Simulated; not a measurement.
# BiB2P: the cost of one run

Method: DFT, plane waves, PAW, no spin polarisation.

**1. The structure to begin with**

The cell holds 4 atoms (B2BiP): a = 6.193 Å, b = 6.193 Å, c = 6.193 Å, α = 33.26°, β = 33.26°, γ = 33.26°.

Structure file:

```cif
data_structure
_symmetry_space_group_name_H-M 'P 1'
_symmetry_Int_Tables_number 1
_cell_length_a 6.1925
_cell_length_b 6.1925
_cell_length_c 6.1925
_cell_angle_alpha 33.262
_cell_angle_beta 33.262
_cell_angle_gamma 33.262
_cell_volume 63.60
loop_
_atom_site_label
_atom_site_type_symbol
_atom_site_fract_x
_atom_site_fract_y
_atom_site_fract_z
_atom_site_occupancy
P1 P 0.00284 0.00284 0.00284 1
Bi1 Bi 0.49923 0.49923 0.49923 1
B1 B 0.63582 0.63582 0.63582 1
B2 B 0.11211 0.11211 0.11211 1
```

**2. Run 1: PBEsol**

File input.yaml:

```yaml
crystal:
  lattice:
    - [1.7723194775, 1.0232491274, 5.8445653395]
    - [-1.7723194775, 1.0232491274, 5.8445653395]
    - [0.0, -2.0464982548, 5.8445653395]
  atoms:
    - { symbol: P, position: [0.0028378052, 0.0028378052, 0.0028378052] }
    - { symbol: Bi, position: [0.4992327401, 0.4992327401, 0.4992327401] }
    - { symbol: B, position: [0.6358179633, 0.6358179633, 0.6358179633] }
    - { symbol: B, position: [0.1121114913, 0.1121114913, 0.1121114913] }
kpoints:
  mp_grid: { grid: [4, 4, 4] }
hamiltonian:
  xc: pbesol
scf:
  occupations: { method: fermi_dirac, width: 0.112 }
md:
  ensemble: nvt_nose_hoover
  temperature: 1300
  timestep: 2.0
  n_steps: 20
  initial_velocities: maxwell_boltzmann
  seed: 4493
```

Run with:

```bash
> dft run input.yaml --threads 4 --pin off --max-ram 3686MiB --backend cpu --events-out ev --progress --plain --runs-dir out
```

**Question.** How long does this run take on 4 threads of Arm Neoverse V2, shared host, and how much memory does it need?

About 16 s, with a peak of 0.41 GiB.
